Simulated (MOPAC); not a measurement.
**PM3 run of CH5FSSn (SMILES [CH3][SnH]([F])[SH])**

Aim: the adiabatic ionisation energy of CH5FSSn at PM3, from 2 runs. 

Program for the calculation: MOPAC 23.2.5.

2 further runs of the same task are left out: 2 set aside as unsound or not needed.

## Step 1: The system as given

The species is CH5FSSn (9 atoms), meant as a singlet with charge 0. SMILES: `[CH3][SnH]([F])[SH]`. All atoms were displaced at random from a relaxed shape. The run starts from this shape.

Bond lengths: C1–Sn2 2.140 Å, Sn2–F3 1.891 Å, Sn2–S4 2.402 Å, C1–H5 1.121 Å, C1–H6 1.095 Å, C1–H7 1.080 Å, Sn2–H8 1.704 Å, S4–H9 1.350 Å. Some angles: C1–Sn2–F3 103.6°, C1–Sn2–S4 112.5°, F3–Sn2–S4 107.6°, C1–Sn2–H8 120.0°, F3–Sn2–H8 104.9°, S4–Sn2–H8 107.3°, Sn2–C1–H5 108.9°, Sn2–C1–H6 107.4°, Sn2–C1–H7 108.5°, Sn2–S4–H9 91.8°.

## Step 2: A geometry optimisation at PM3

The input, run.mop:

```
pm3 singlet gnorm=0.05 cycles=300 precise mullik disp aux(precision=6) t=10m threads=1
CH5FSSn, PM3

C     -0.071672     0.688443    -1.174817
Sn     0.435420    -0.751844     0.324099
F      2.055848    -0.094679     1.042976
S     -1.171089    -0.828201     2.107842
H     -1.063732     0.415673    -1.618859
H     -0.153872     1.661711    -0.680344
H      0.702042     0.686393    -1.927860
H      0.774419    -2.361416    -0.119885
H     -1.373242     0.504479     2.041224
```

Run with:

```console
$ mopac run.mop
```

run.out:

```text
MOPAC v23.2.5
PM3 CALCULATION RESULTS
[...]
 *  GNORM      - EXIT WHEN GRADIENT NORM DROPS BELOW 0.050
[...]
           Empirical Formula: C H5 Sn F S  =     9 atoms
      MOLECULAR POINT GROUP   :   C1
[...]
 CYCLE:     1 TIME:   0.008 TIME LEFT: 10.00M  GRAD.:    72.071 HEAT: -41.80726
[...]
 CYCLE:    46 TIME:   0.000 TIME LEFT: 10.00M  GRAD.:     0.035 HEAT: -46.14891
[...]
     SCF FIELD WAS ACHIEVED
[...]
                              SUM =        -46.14891 KCAL/MOL = FINAL HEAT OF FORMATION
          TOTAL ENERGY            =       -903.99310 EV
          ELECTRONIC ENERGY       =      -2218.61117 EV
          CORE-CORE REPULSION     =       1314.61806 EV
          COSMO AREA              =        135.09 SQUARE ANGSTROMS
          COSMO VOLUME            =        127.55 CUBIC ANGSTROMS
          GRADIENT NORM           =          0.03536          =       0.01179 PER ATOM
          IONIZATION POTENTIAL    =          9.954050 EV
          HOMO LUMO ENERGIES (EV) =         -9.954 -2.423
          NO. OF FILLED LEVELS    =         13
          MOLECULAR WEIGHT        =        186.7989         POINT GROUP:  C1
[...]
                             CARTESIAN COORDINATES
   1    C       -0.050906137     0.656104648    -1.222290381
   2   Sn        0.445909214    -0.741538089     0.304816748
   3    F        2.085349282    -0.055777314     1.058416974
   4    S       -1.270023569    -0.835498667     2.131084824
   5    H       -1.006225691     0.395279535    -1.680415438
   6    H       -0.120113351     1.666395274    -0.817112427
   7    H        0.724137222     0.641910959    -1.991453045
   8    H        0.738982789    -2.319882262    -0.215210939
   9    H       -1.206776929     0.395196994     2.573469023
           Empirical Formula: C H5 Sn F S  =     9 atoms
      MOLECULAR POINT GROUP   :   C1
[...]
              NET ATOMIC CHARGES AND DIPOLE CONTRIBUTIONS
  ATOM NO.   TYPE          CHARGE      No. of ELECS.   s-Pop       p-Pop
    1          C          -0.310559        4.3106     1.18555     3.12501
    2         Sn           0.739087        3.2609     1.11761     2.14331
    3          F          -0.361130        7.3611     1.65182     5.70931
    4          S          -0.218102        6.2181     1.91617     4.30193
    5          H           0.074483        0.9255     0.92552
    6          H           0.072887        0.9271     0.92711
    7          H           0.075826        0.9242     0.92417
    8          H          -0.100192        1.1002     1.10019
    9          H           0.027700        0.9723     0.97230
 DIPOLE           X         Y         Z       TOTAL
 POINT-CHG.    -1.282    -0.512    -2.330     2.708
 HYBRID         0.655     1.536    -0.056     1.671
 SUM           -0.627     1.024    -2.385     2.671
[...]
 * JOB ENDED NORMALLY *
[...]
```

It took 0.14 s on 1 thread of Arm Neoverse V1, shared host.

Steps, from the record of the run:

| step | energy from the first frame kept (eV) | largest force (eV/Å) |
| --- | --- | --- |
| 0 | 0.0000 | 1.7468 |
| 2 | -0.0898 | 1.7425 |
| 4 | -0.1568 | 0.2517 |
| 6 | -0.1711 | 0.3550 |
| 8 | -0.1766 | 0.1569 |
| 10 | -0.1804 | 0.0631 |
| 12 | -0.1828 | 0.0600 |
| 14 | -0.1837 | 0.0453 |
| 16 | -0.1846 | 0.0607 |
| 18 | -0.1852 | 0.0382 |
| 20 | -0.1857 | 0.0317 |
| 22 | -0.1860 | 0.0280 |
| 24 | -0.1865 | 0.0531 |
| 26 | -0.1870 | 0.0372 |
| 28 | -0.1872 | 0.0185 |
| 30 | -0.1874 | 0.0215 |
| 32 | -0.1876 | 0.0152 |
| 34 | -0.1878 | 0.0144 |
| 36 | -0.1878 | 0.0139 |
| 38 | -0.1880 | 0.0150 |
| 40 | -0.1882 | 0.0089 |
| 42 | -0.1883 | 0.0033 |
| 44 | -0.1883 | 0.0032 |
| 45 | -0.1883 | 0.0010 |

After the run. Bond lengths: C1–Sn2 2.129 Å, Sn2–F3 1.930 Å, Sn2–S4 2.508 Å, C1–H5 1.091 Å, C1–H6 1.091 Å, C1–H7 1.092 Å, Sn2–H8 1.687 Å, S4–H9 1.309 Å. Some angles: C1–Sn2–F3 104.2°, C1–Sn2–S4 112.8°, F3–Sn2–S4 108.1°, C1–Sn2–H8 115.7°, F3–Sn2–H8 107.8°, S4–Sn2–H8 108.0°, Sn2–C1–H5 110.4°, Sn2–C1–H6 110.9°, Sn2–C1–H7 109.3°, Sn2–S4–H9 100.2°.

## Step 3: The doublet cation: a geometry optimisation at PM3

The input, mol.mop:

```
PM3 CYCLES=300 CHARGE=1 DISP DOUBLET GNORM=0.05 UHF THREADS=1 AUX(PRECISION=6)
CH5FSSn, PM3

C     -0.050906 1     0.656105 1    -1.222290 1
Sn     0.445909 1    -0.741538 1     0.304817 1
F      2.085349 1    -0.055777 1     1.058417 1
S     -1.270024 1    -0.835499 1     2.131085 1
H     -1.006226 1     0.395280 1    -1.680415 1
H     -0.120113 1     1.666395 1    -0.817112 1
H      0.724137 1     0.641911 1    -1.991453 1
H      0.738983 1    -2.319882 1    -0.215211 1
H     -1.206777 1     0.395197 1     2.573469 1
```

Run with:

```console
$ mopac mol.mop
```

mol.out, cut to the lines that bear on the results:

```text
MOPAC v23.2.5
PM3 CALCULATION RESULTS
[...]
 *  GNORM      - EXIT WHEN GRADIENT NORM DROPS BELOW 0.050
[...]
           Empirical Formula: C H5 Sn F S  =     9 atoms
      MOLECULAR POINT GROUP   :   C1
[...]
 CYCLE:     1 TIME:   0.000 TIME LEFT:  2.00D  GRAD.:    62.102 HEAT:  171.2100
[...]
 CYCLE:    67 TIME:   0.008 TIME LEFT:  2.00D  GRAD.:     0.044 HEAT:  164.7234
[...]
     SCF FIELD WAS ACHIEVED
[...]
                              SUM =        164.72342 KCAL/MOL = FINAL HEAT OF FORMATION
          TOTAL ENERGY            =       -894.84881 EV
          ELECTRONIC ENERGY       =      -2199.67471 EV
          CORE-CORE REPULSION     =       1304.82590 EV
          COSMO AREA              =        136.52 SQUARE ANGSTROMS
          COSMO VOLUME            =        129.67 CUBIC ANGSTROMS
          GRADIENT NORM           =          0.04417          =       0.01472 PER ATOM
          IONIZATION POTENTIAL    =         15.704992 EV
          ALPHA SOMO LUMO (EV)    =        -16.733 -7.777
          BETA  SOMO LUMO (EV)    =        -15.705 -8.328
          NO. OF ALPHA ELECTRONS  =         13
          NO. OF BETA  ELECTRONS  =         12
          MOLECULAR WEIGHT        =        186.7989         POINT GROUP:  C1
[...]
                             CARTESIAN COORDINATES
[...]
              NET ATOMIC CHARGES AND DIPOLE CONTRIBUTIONS
  ATOM NO.   TYPE          CHARGE      No. of ELECS.   s-Pop       p-Pop
    1          C          -0.267069        4.2671     1.18465     3.08242
    2         Sn           0.924328        3.0757     1.16773     1.90795
    3          F          -0.324812        7.3248     1.64177     5.68304
    4          S           0.357757        5.6422     1.89522     3.74703
    5          H           0.099992        0.9000     0.90001
    6          H           0.099953        0.9000     0.90005
    7          H           0.112980        0.8870     0.88702
    8          H          -0.063621        1.0636     1.06362
    9          H           0.060493        0.9395     0.93951
 DIPOLE           X         Y         Z       TOTAL
 POINT-CHG.    -5.071    -0.651     0.330     5.123
 HYBRID         1.239     0.540     1.199     1.807
 SUM           -3.833    -0.111     1.530     4.128
[...]
                    (S**2)  =    0.787042
[...]
 * JOB ENDED NORMALLY *
[...]
```

It took 0.16 s on 1 thread of Arm Neoverse V1, shared host.

The path in brief:

| step | energy from the first frame kept (eV) | largest force (eV/Å) |
| --- | --- | --- |
| 0 | 0.0000 | 2.2497 |
| 3 | -0.1851 | 0.6308 |
| 6 | -0.2190 | 0.5194 |
| 9 | -0.2353 | 0.1529 |
| 12 | -0.2407 | 0.1013 |
| 15 | -0.2470 | 0.1891 |
| 18 | -0.2525 | 0.0916 |
| 21 | -0.2572 | 0.1067 |
| 24 | -0.2635 | 0.2813 |
| 27 | -0.2660 | 0.1066 |
| 30 | -0.2704 | 0.0545 |
| 33 | -0.2745 | 0.0728 |
| 36 | -0.2767 | 0.0403 |
| 39 | -0.2780 | 0.0375 |
| 42 | -0.2794 | 0.0219 |
| 45 | -0.2804 | 0.0365 |
| 48 | -0.2810 | 0.0259 |
| 51 | -0.2812 | 0.0070 |
| 54 | -0.2813 | 0.0039 |
| 57 | -0.2813 | 0.0037 |
| 60 | -0.2812 | 0.0124 |
| 63 | -0.2813 | 0.0017 |
| 66 | -0.2813 | 0.0010 |

After the run. Bond lengths: C1–Sn2 2.112 Å, Sn2–F3 1.913 Å, Sn2–S4 2.675 Å, C1–H5 1.092 Å, C1–H6 1.092 Å, C1–H7 1.098 Å, Sn2–H8 1.684 Å, S4–H9 1.308 Å. Some angles: C1–Sn2–F3 110.7°, C1–Sn2–S4 105.7°, F3–Sn2–S4 99.8°, C1–Sn2–H8 126.7°, F3–Sn2–H8 111.2°, S4–Sn2–H8 98.2°, Sn2–C1–H5 111.1°, Sn2–C1–H6 111.7°, Sn2–C1–H7 106.7°, Sn2–S4–H9 107.2°.

## Step 4: Results

At PM3:

```
                                                               quantity           value
                                    run 1, PM3: total energy at the end    -33.22113 Eh
                                              run 1, PM3: dipole moment          2.67 D
                                                run 1, PM3: HOMO energy        -9.95 eV
                                                run 1, PM3: LUMO energy        -2.42 eV
                                              run 1, PM3: HOMO–LUMO gap         7.53 eV
                                          run 1, PM3: heat of formation  -46.1 kcal/mol
                                doublet cation: total energy at the end    -32.88509 Eh
                             doublet cation: HOMO energy (over α and β)       -15.71 eV
                             doublet cation: LUMO energy (over α and β)        -8.33 eV
                                      doublet cation: heat of formation  164.7 kcal/mol
                                                   doublet cation: ⟨S²⟩           0.787
adiabatic ionisation energy (to the doublet cation, no zero-point term)        9.144 eV
```

**Reading.** The adiabatic ionisation energy (to the doublet cation, no zero-point term) is 9.14 eV (882 kJ/mol). The optimisation (run 1, PM3) took 45 steps and changed the energy by -0.188 eV. The optimisation (doublet cation) took 66 steps and changed the energy by -0.281 eV.
